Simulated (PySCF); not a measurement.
**Ways to converge the SCF of RbCd (quartet)**

The same problem is solved with other solver options, one edit a run.

The runs use PySCF 2.14.0; each script names its method and basis.

8 further runs of the same task are left out: 1 for a known fault of the program, 5 that didn't finish, 2 set aside as unsound or not needed.

## (1) Starting geometry

RbCd (quartet): 2 atoms, charge 0, spin multiplicity 4.

Bond lengths: Rb1–Cd2 3.287 Å.

## (2) Base script

Contents of input.py:

```python
from pyscf import gto, scf, mp

mol = gto.M(
    atom='Rb 0 0 0; Cd 0 0 3.287',
    basis='crenbl',
    ecp={'Rb': 'crenbl', 'Cd': 'crenbl'},
    charge=0,
    spin=3,
    verbose=4,
)
mf = scf.UHF(mol)
mf.kernel()
mp.MP2(mf).kernel()
mf.dip_moment()
print('orbital energies (hartree):', [e[max(0, n-3):n+3].round(4) for e, n in zip(mf.mo_energy, mol.nelec)])
```

Command:

```
$ python input.py
```

The log of this run is left out.

In short: E(SCF) = -189.609203 Eh, 12 cycles, E(MP2) − E(SCF) = -0.24490 Eh, ⟨S²⟩ = 3.754, μ = 5.79 D (of the SCF density).

The bond length is a typed value, not an optimised one. The quartet is typed in the script; nothing here shows that it is the ground state.

## (3) Second-order solver on

Variant 1 changes second-order solver: off → on.

Edit input.py of step 2 so:

```diff
@@ -11,2 +11,3 @@
 mf = scf.UHF(mol)
+mf = mf.newton()
 mf.kernel()
```

Command:

```
$ python input.py
```

Standard output:

```text
PySCF version 2.14.0

[INPUT] verbose = 4
[INPUT] num. atoms = 2
[INPUT] num. electrons = 29
[INPUT] charge = 0
[INPUT] spin (= nelec alpha-beta = 2S) = 3
[INPUT] symmetry False subgroup None
[INPUT] Mole.unit = angstrom
[INPUT] Symbol           X                Y                Z      unit          X                Y                Z       unit  Magmom
[INPUT]  1 Rb     0.000000000000   0.000000000000   0.000000000000 AA    0.000000000000   0.000000000000   0.000000000000 Bohr   0.0
[INPUT]  2 Cd     0.000000000000   0.000000000000   3.287000000000 AA    0.000000000000   0.000000000000   6.211529771445 Bohr   0.0

nuclear repulsion = 28.9783687148159
number of shells = 24
number of NR pGTOs = 60
number of NR cGTOs = 60
basis = crenbl
ecp = {'Rb': 'crenbl', 'Cd': 'crenbl'}

******** <class 'pyscf.soscf.newton_ah.SecondOrderUHF'> ********
method = SecondOrderUHF
initial guess = minao
damping factor = 0
level_shift factor = 0
DIIS = <class 'pyscf.scf.diis.CDIIS'>
diis_start_cycle = 1
diis_space = 8
diis_damp = 0
SCF conv_tol = 1e-09
SCF conv_tol_grad = None
SCF max_cycles = 50
direct_scf = True
direct_scf_tol = 1e-13
number electrons alpha = 16  beta = 13
******** <class 'pyscf.scf.uhf.UHF'> Newton solver flags ********
SCF tol = 1e-09
conv_tol_grad = None
max. SCF cycles = 50
direct_scf = True
direct_scf_tol = 1e-13
max_cycle_inner = 12
max_stepsize = 0.05
ah_start_tol = 1e+09
ah_level_shift = 0
ah_conv_tol = 1e-12
ah_lindep = 1e-14
ah_start_cycle = 1
ah_max_cycle = 40
ah_grad_trust_region = 2.5
kf_interval = 4
kf_trust_region = 5
canonicalization = True
Set conv_tol_grad to 3.16228e-05

[... the frontier-level lines of each cycle are left out ...]

Initial guess E= -189.02114102932  |g|= 1.72137
macro= 0  E= -189.603384297959  delta_E= -0.582243  |g|= 0.138341  3 KF 18 JK
macro= 1  E= -189.609201965861  delta_E= -0.00581767  |g|= 0.00142182  4 KF 14 JK
macro= 2  E= -189.609203023164  delta_E= -1.0573e-06  |g|= 0.000117489  2 KF 9 JK
macro= 3  E= -189.609203023164  delta_E= 8.52651e-14  |g|= 1.04013e-05  1 KF 2 JK
Canonicalize SCF orbitals
macro X = 4  E=-189.609203023164  |g|= 1.04013e-05  total 11 KF 48 JK
converged SCF energy = -189.609203023164  <S^2> = 3.7538656  2S+1 = 4.0019323

******** <class 'pyscf.mp.ump2.UMP2'> ********
nocc = (np.int64(16), np.int64(13)), nmo = (60, 60)
E(UMP2) = -189.854107713782  E_corr = -0.244904690617585
E(SCS-UMP2) = -189.837031943659  E_corr = -0.227828920494666
E_corr(same-spin) = -0.0762192787458882
E_corr(oppo-spin) = -0.168685411871697
Dipole moment(X, Y, Z, Debye):  0.00000, -0.00000, -5.79018
orbital energies (hartree): [array([-0.3766, -0.1703, -0.1518, -0.0006,  0.0014,  0.0204]), array([-0.7468, -0.7445, -0.7425, -0.0165,  0.0075,  0.0189])]
```

Run time: 2.8 s. Hardware: 1 thread, shared host.

Result: E(SCF) = -189.609203 Eh (no change), 4 macro-iterations, E(MP2) − E(SCF) = -0.24490 Eh, ⟨S²⟩ = 3.754, μ = 5.79 D (of the SCF density).

## (4) Initial guess chk

Variant 2 changes initial guess: minao → chk.

Edit input.py of step 2 so:

```diff
@@ -11,2 +11,3 @@
 mf = scf.UHF(mol)
+mf.init_guess = 'chk'
 mf.kernel()
```

Command:

```
$ python input.py
```

Standard output:

```text
[... 20 set-up lines left out, the same as in an earlier log ...]
******** <class 'pyscf.scf.uhf.UHF'> ********
method = UHF
initial guess = chk
[... 12 set-up lines left out, the same as in an earlier log ...]
Set gradient conv threshold to 3.16228e-05
[... 1 set-up line left out, the same as in an earlier log ...]
init E= -150.020797494201

[... the frontier-level lines of each cycle are left out ...]

cycle= 1 E= -189.02114102932  delta_E=  -39  |g|= 1.72  |ddm|= 13.3
cycle= 2 E= -189.341724388864  delta_E= -0.321  |g|= 1.15  |ddm|= 2.31
cycle= 3 E= -189.60641518303  delta_E= -0.265  |g|= 0.082  |ddm|= 0.783
cycle= 4 E= -189.608775003069  delta_E= -0.00236  |g|= 0.00977  |ddm|= 0.152
cycle= 5 E= -189.609029758168  delta_E= -0.000255  |g|= 0.00337  |ddm|= 0.0833
cycle= 6 E= -189.609108873891  delta_E= -7.91e-05  |g|= 0.00204  |ddm|= 0.048
cycle= 7 E= -189.609163076763  delta_E= -5.42e-05  |g|= 0.00125  |ddm|= 0.0434
cycle= 8 E= -189.609196066206  delta_E= -3.3e-05  |g|= 0.000567  |ddm|= 0.044
cycle= 9 E= -189.609202658666  delta_E= -6.59e-06  |g|= 0.000173  |ddm|= 0.0209
cycle= 10 E= -189.609202991344  delta_E= -3.33e-07  |g|= 6.28e-05  |ddm|= 0.00343
cycle= 11 E= -189.609203022248  delta_E= -3.09e-08  |g|= 1.28e-05  |ddm|= 0.00108
cycle= 12 E= -189.60920302312  delta_E= -8.71e-10  |g|= 4.49e-06  |ddm|= 0.000206
Extra cycle  E= -189.60920302319  delta_E= -6.97e-11  |g|= 2.5e-06  |ddm|= 6.18e-05
converged SCF energy = -189.60920302319  <S^2> = 3.7538655  2S+1 = 4.0019323

******** <class 'pyscf.mp.ump2.UMP2'> ********
nocc = (np.int64(16), np.int64(13)), nmo = (60, 60)
E(UMP2) = -189.854107531451  E_corr = -0.244904508261454
E(SCS-UMP2) = -189.837031764738  E_corr = -0.227828741547987
E_corr(same-spin) = -0.0762192327297209
E_corr(oppo-spin) = -0.168685275531733
Dipole moment(X, Y, Z, Debye):  0.00000, -0.00000, -5.79019
orbital energies (hartree): [array([-0.3766, -0.1703, -0.1518, -0.0006,  0.0014,  0.0204]), array([-0.7468, -0.7445, -0.7425, -0.0165,  0.0075,  0.0189])]
```

Wall time 2.1 s (1 thread, shared host).

This run: E(SCF) = -189.609203 Eh (no change), 12 cycles, E(MP2) − E(SCF) = -0.24490 Eh, ⟨S²⟩ = 3.754, μ = 5.79 D (of the SCF density).

## (5) Damping 0.2

Variant 3 changes damping: none → 0.2.

Edit input.py of step 2 so:

```diff
@@ -11,2 +11,3 @@
 mf = scf.UHF(mol)
+mf.damp = 0.2
 mf.kernel()
```

Command:

```
$ python input.py
```

Standard output:

```text
[... 23 set-up lines left out, the same as in an earlier log ...]
damping factor = 0.2
[... 12 set-up lines left out, the same as in an earlier log ...]
init E= -150.020797494201

[... the frontier-level lines of each cycle are left out ...]

cycle= 1 E= -189.02114102932  delta_E=  -39  |g|= 1.72  |ddm|= 13.3
cycle= 2 E= -189.341724388864  delta_E= -0.321  |g|= 1.15  |ddm|= 2.31
cycle= 3 E= -189.60641518303  delta_E= -0.265  |g|= 0.082  |ddm|= 0.783
cycle= 4 E= -189.608775003069  delta_E= -0.00236  |g|= 0.00977  |ddm|= 0.152
cycle= 5 E= -189.609029758168  delta_E= -0.000255  |g|= 0.00337  |ddm|= 0.0833
cycle= 6 E= -189.609108873891  delta_E= -7.91e-05  |g|= 0.00204  |ddm|= 0.048
cycle= 7 E= -189.609163076763  delta_E= -5.42e-05  |g|= 0.00125  |ddm|= 0.0434
cycle= 8 E= -189.609196066206  delta_E= -3.3e-05  |g|= 0.000567  |ddm|= 0.044
cycle= 9 E= -189.609202658666  delta_E= -6.59e-06  |g|= 0.000173  |ddm|= 0.0209
cycle= 10 E= -189.609202991344  delta_E= -3.33e-07  |g|= 6.28e-05  |ddm|= 0.00343
cycle= 11 E= -189.609203022248  delta_E= -3.09e-08  |g|= 1.28e-05  |ddm|= 0.00108
cycle= 12 E= -189.60920302312  delta_E= -8.71e-10  |g|= 4.49e-06  |ddm|= 0.000206
Extra cycle  E= -189.60920302319  delta_E= -6.97e-11  |g|= 2.5e-06  |ddm|= 6.18e-05
converged SCF energy = -189.60920302319  <S^2> = 3.7538655  2S+1 = 4.0019323

******** <class 'pyscf.mp.ump2.UMP2'> ********
nocc = (np.int64(16), np.int64(13)), nmo = (60, 60)
E(UMP2) = -189.854107531451  E_corr = -0.244904508261454
E(SCS-UMP2) = -189.837031764738  E_corr = -0.227828741547987
E_corr(same-spin) = -0.0762192327297209
E_corr(oppo-spin) = -0.168685275531733
Dipole moment(X, Y, Z, Debye):  0.00000, -0.00000, -5.79019
orbital energies (hartree): [array([-0.3766, -0.1703, -0.1518, -0.0006,  0.0014,  0.0204]), array([-0.7468, -0.7445, -0.7425, -0.0165,  0.0075,  0.0189])]
```

Run time: 2 s. Hardware: 1 thread, shared host.

Result: E(SCF) = -189.609203 Eh (no change), 12 cycles, E(MP2) − E(SCF) = -0.24490 Eh, ⟨S²⟩ = 3.754, μ = 5.79 D (of the SCF density).


## (6) Smearing width 0.2 hartree

Variant 4 changes smearing width: none → 0.2 hartree; step after the SCF: mp2 → none.

Edit input.py of step 2 so:

```diff
@@ -1,2 +1,2 @@
-from pyscf import gto, scf, mp
+from pyscf import gto, scf
 
@@ -11,4 +11,4 @@
 mf = scf.UHF(mol)
+mf = scf.addons.smearing_(mf, sigma=0.2, method='fermi')
 mf.kernel()
-mp.MP2(mf).kernel()
 mf.dip_moment()
```

Command:

```
$ python input.py
```

Standard output:

```text
[... 20 set-up lines left out, the same as in an earlier log ...]
******** <class 'pyscf.scf.smearing.SmearingUHF'> ********
method = SmearingUHF
[... 14 set-up lines left out, the same as in an earlier log ...]
init E= -150.020797494201
    sigma = 0.2  Optimized mu = -0.607736501465  entropy = 12.4130821911
    Total E(T) = -187.96617542962  Free energy = -190.448791867833  E0 = -189.207483648727
cycle= 1 E= -187.96617542962  delta_E= -37.9  |g|= 2.68  |ddm|= 13.5
    sigma = 0.2  Optimized mu = -0.233452282774  entropy = 22.2809826637
    Total E(T) = -182.709911878071  Free energy = -187.166108410807  E0 = -184.938010144439
cycle= 2 E= -182.709911878071  delta_E= 5.26  |g|= 4.38  |ddm|= 7.48
    sigma = 0.2  Optimized mu = -0.540965346725  entropy = 13.0601586034
    Total E(T) = -188.157665254714  Free energy = -190.769696975388  E0 = -189.463681115051
cycle= 3 E= -188.157665254714  delta_E= -5.45  |g|= 1.53  |ddm|=  7.4
    sigma = 0.2  Optimized mu = -0.452606998331  entropy = 14.284121138
    Total E(T) = -188.325404018833  Free energy = -191.182228246426  E0 = -189.753816132629
cycle= 4 E= -188.325404018833  delta_E= -0.168  |g|= 0.484  |ddm|= 1.43
    sigma = 0.2  Optimized mu = -0.438831186611  entropy = 14.6934673544
    Total E(T) = -188.26045119369  Free energy = -191.199144664573  E0 = -189.729797929132
cycle= 5 E= -188.26045119369  delta_E= 0.065  |g|= 0.27  |ddm|= 0.367
    sigma = 0.2  Optimized mu = -0.430457553728  entropy = 14.7787498374
    Total E(T) = -188.26134825192  Free energy = -191.217098219398  E0 = -189.739223235659
cycle= 6 E= -188.26134825192  delta_E= -0.000897  |g|= 0.0778  |ddm|= 0.263
    sigma = 0.2  Optimized mu = -0.423175513319  entropy = 14.9275043408
    Total E(T) = -188.232745638166  Free energy = -191.218246506321  E0 = -189.725496072243
cycle= 7 E= -188.232745638166  delta_E= 0.0286  |g|= 0.0151  |ddm|= 0.135
    sigma = 0.2  Optimized mu = -0.42471956999  entropy = 14.8985867401
    Total E(T) = -188.238590041981  Free energy = -191.218307389995  E0 = -189.728448715988
cycle= 8 E= -188.238590041981  delta_E= -0.00584  |g|= 0.000361  |ddm|= 0.0252
    sigma = 0.2  Optimized mu = -0.424699329389  entropy = 14.8991136246
    Total E(T) = -188.23848470301  Free energy = -191.218307427932  E0 = -189.728396065471
cycle= 9 E= -188.23848470301  delta_E= 0.000105  |g|= 9.01e-05  |ddm|= 0.000744
    sigma = 0.2  Optimized mu = -0.424706475897  entropy = 14.8989553235
    Total E(T) = -188.238516365473  Free energy = -191.21830743017  E0 = -189.728411897822
cycle= 10 E= -188.238516365473  delta_E= -3.17e-05  |g|= 4.08e-06  |ddm|= 0.000111
    sigma = 0.2  Optimized mu = -0.424707078359  entropy = 14.8989470432
    Total E(T) = -188.238518021547  Free energy = -191.218307430178  E0 = -189.728412725862
cycle= 11 E= -188.238518021547  delta_E= -1.66e-06  |g|= 2e-06  |ddm|= 9.31e-06
    sigma = 0.2  Optimized mu = -0.424707150189  entropy = 14.8989459441
    Total E(T) = -188.238518241349  Free energy = -191.218307430178  E0 = -189.728412835764
cycle= 12 E= -188.238518241349  delta_E= -2.2e-07  |g|= 4.84e-07  |ddm|= 4.01e-06
    sigma = 0.2  Optimized mu = -0.424707127171  entropy = 14.8989463371
    Total E(T) = -188.238518162757  Free energy = -191.218307430179  E0 = -189.728412796468
cycle= 13 E= -188.238518162757  delta_E= 7.86e-08  |g|= 1.59e-07  |ddm|= 5.13e-07
    sigma = 0.2  Optimized mu = -0.424707121604  entropy = 14.8989464406
    Total E(T) = -188.238518142064  Free energy = -191.218307430179  E0 = -189.728412786122
cycle= 14 E= -188.238518142064  delta_E= 2.07e-08  |g|= 9.82e-08  |ddm|= 8.99e-08
    sigma = 0.2  Optimized mu = -0.424707116582  entropy = 14.8989465257
    Total E(T) = -188.238518125029  Free energy = -191.218307430178  E0 = -189.728412777604
cycle= 15 E= -188.238518125029  delta_E= 1.7e-08  |g|= 3.51e-08  |ddm|= 1.35e-07
    sigma = 0.2  Optimized mu = -0.424707109566  entropy = 14.8989466633
    Total E(T) = -188.238518097525  Free energy = -191.218307430178  E0 = -189.728412763852
cycle= 16 E= -188.238518097525  delta_E= 2.75e-08  |g|= 5.54e-08  |ddm|= 1.01e-07
    sigma = 0.2  Optimized mu = -0.424707111553  entropy = 14.8989466368
    Total E(T) = -188.238518102817  Free energy = -191.218307430179  E0 = -189.728412766498
cycle= 17 E= -188.238518102817  delta_E= -5.29e-09  |g|= 9.18e-09  |ddm|= 9.69e-08
    sigma = 0.2  Optimized mu = -0.424707110888  entropy = 14.8989466575
    Total E(T) = -188.238518098684  Free energy = -191.218307430179  E0 = -189.728412764431
cycle= 18 E= -188.238518098684  delta_E= 4.13e-09  |g|= 1.61e-08  |ddm|= 2.77e-08
    sigma = 0.2  Optimized mu = -0.424707112558  entropy = 14.8989466228
    Total E(T) = -188.238518105619  Free energy = -191.218307430178  E0 = -189.728412767899
cycle= 19 E= -188.238518105619  delta_E= -6.94e-09  |g|= 2.36e-08  |ddm|= 2.87e-08
    sigma = 0.2  Optimized mu = -0.424707112101  entropy = 14.8989466283
    Total E(T) = -188.238518104514  Free energy = -191.218307430178  E0 = -189.728412767346
cycle= 20 E= -188.238518104514  delta_E= 1.11e-09  |g|= 1.08e-08  |ddm|= 1.76e-08
    sigma = 0.2  Optimized mu = -0.424707111857  entropy = 14.8989466272
    Total E(T) = -188.238518104746  Free energy = -191.218307430179  E0 = -189.728412767462
cycle= 21 E= -188.238518104746  delta_E= -2.32e-10  |g|= 2.41e-09  |ddm|= 1.63e-08
    sigma = 0.2  Optimized mu = -0.424707112317  entropy = 14.8989466153
    Total E(T) = -188.238518107122  Free energy = -191.218307430178  E0 = -189.72841276865
Extra cycle  E= -188.238518107122  delta_E= -2.38e-09  |g|= 3.04e-09  |ddm|= 7.76e-09
converged SCF energy = -188.238518107122  <S^2> = -7.8159701e-14  2S+1 = 1
Dipole moment(X, Y, Z, Debye):  0.00000,  0.00000,  6.39577
orbital energies (hartree): [array([-0.3426, -0.1097, -0.0953, -0.0953, -0.0422, -0.0015]), array([-0.9622, -0.9552, -0.9552, -0.3426, -0.1097, -0.0953])]
```

Wall time 1.8 s (1 thread, shared host).

The smearing width (0.2 hartree) was meant as a poor choice, so the numbers below may not describe RbCd (quartet) as the base run means it. Outcome: E(SCF) = -188.238518 Eh, ⟨S²⟩ = 0.000, μ = 6.40 D (reversed against the base).

Smearing with one chemical potential does not keep the typed spin. The energy is that at the smeared occupations, without the entropy term. Smearing with one chemical potential need not keep the typed spin, and ⟨S²⟩ has no meaning at fractional occupations. Both spins end with the same levels: the smearing has lost the typed open shell.

## (7) Convergence threshold 1e-05 hartree

Variant 5 changes convergence threshold: default → 1e-05 hartree.

Edit input.py of step 2 so:

```diff
@@ -11,2 +11,3 @@
 mf = scf.UHF(mol)
+mf.conv_tol = 1e-05
 mf.kernel()
```

Command:

```
$ python input.py
```

Standard output:

```text
[... 29 set-up lines left out, the same as in an earlier log ...]
SCF conv_tol = 1e-05
[... 5 set-up lines left out, the same as in an earlier log ...]
Set gradient conv threshold to 0.00316228
init E= -150.020797494201

[... the frontier-level lines of each cycle are left out ...]

cycle= 1 E= -189.02114102932  delta_E=  -39  |g|= 1.72  |ddm|= 13.3
cycle= 2 E= -189.341724388864  delta_E= -0.321  |g|= 1.15  |ddm|= 2.31
cycle= 3 E= -189.60641518303  delta_E= -0.265  |g|= 0.082  |ddm|= 0.783
cycle= 4 E= -189.608775003069  delta_E= -0.00236  |g|= 0.00977  |ddm|= 0.152
cycle= 5 E= -189.609029758168  delta_E= -0.000255  |g|= 0.00337  |ddm|= 0.0833
cycle= 6 E= -189.609108873891  delta_E= -7.91e-05  |g|= 0.00204  |ddm|= 0.048
cycle= 7 E= -189.609163076763  delta_E= -5.42e-05  |g|= 0.00125  |ddm|= 0.0434
cycle= 8 E= -189.609196066206  delta_E= -3.3e-05  |g|= 0.000567  |ddm|= 0.044
cycle= 9 E= -189.609202658666  delta_E= -6.59e-06  |g|= 0.000173  |ddm|= 0.0209
Extra cycle  E= -189.609202814998  delta_E= -1.56e-07  |g|= 0.000116  |ddm|= 0.00123
converged SCF energy = -189.609202814998  <S^2> = 3.7538674  2S+1 = 4.0019332

******** <class 'pyscf.mp.ump2.UMP2'> ********
nocc = (np.int64(16), np.int64(13)), nmo = (60, 60)
E(UMP2) = -189.854111067098  E_corr = -0.244908252099982
E(SCS-UMP2) = -189.837031972153  E_corr = -0.227829157154742
E_corr(same-spin) = -0.0762239369598881
E_corr(oppo-spin) = -0.168684315140094
Dipole moment(X, Y, Z, Debye):  0.00000, -0.00000, -5.82548
orbital energies (hartree): [array([-0.3765, -0.1701, -0.1518, -0.0006,  0.0014,  0.0204]), array([-0.7467, -0.7443, -0.7424, -0.0164,  0.0074,  0.0189])]
```

It took 2 s on 1 thread, shared host.

Result: E(SCF) = -189.609203 Eh (no change), 9 cycles, E(MP2) − E(SCF) = -0.24491 Eh, ⟨S²⟩ = 3.754, μ = 5.83 D (of the SCF density).

## (8) Side by side

```csv
run,E(SCF) (hartree),from base (eV),cycles,"gap, α spin (eV)",SCF dipole (D),after the SCF
base,-189.609203,0,12,4.11,5.79,MP2 correlation -6.664 eV
second-order solver on,-189.609203,0.0000,4 macro,4.11,5.79,MP2 correlation -6.664 eV
initial guess chk,-189.609203,0.0000,12,4.11,5.79,MP2 correlation -6.664 eV
damping 0.2,-189.609203,0.0000,12,4.11,5.79,MP2 correlation -6.664 eV
smearing width 0.2 hartree (poor choice),-188.238518,not comparable,21,n/a,6.40,n/a
convergence threshold 1e-05 hartree,-189.609203,0.0000,9,4.11,5.83,MP2 correlation -6.664 eV
```

Wall time on 1 thread, shared host, start-up included: base 2.2 s; second-order solver on 2.8 s; initial guess chk 2.1 s; damping 0.2 2 s; smearing width 0.2 hartree (poor choice) 1.8 s; convergence threshold 1e-05 hartree 2 s.

Distance from each run's final energy (log10 hartree) by cycle:

```csv
run,cycle 1,cycle 2,cycle 3,cycle 5,cycle 8,cycle 12
base,-0.2,-0.6,-2.6,-3.8,-5.2,-10.2
second-order solver on,-2.2,-6.0,< -11,done,done,done
initial guess chk,-0.2,-0.6,-2.6,-3.8,-5.2,-10.2
damping 0.2,-0.2,-0.6,-2.6,-3.8,-5.2,-10.2
smearing width 0.2 hartree (poor choice),-0.6,0.7,-1.1,-1.7,-4.1,-6.9
convergence threshold 1e-05 hartree,-0.2,-0.6,-2.6,-3.8,-5.2,done
```

No change of the SCF energy comes from second-order solver on or initial guess chk or damping 0.2 or convergence threshold 1e-05 hartree. PySCF falls back to minao for a guess that it doesn't know or can't read, so that run repeats the base. With initial guess chk, damping 0.2 the path hardly changes: 12 cycles against 12. The cycles with damping 0.2 repeat those of the base digit for digit, so the setting never acted. Rows marked «poor choice» come from settings spoiled on purpose.
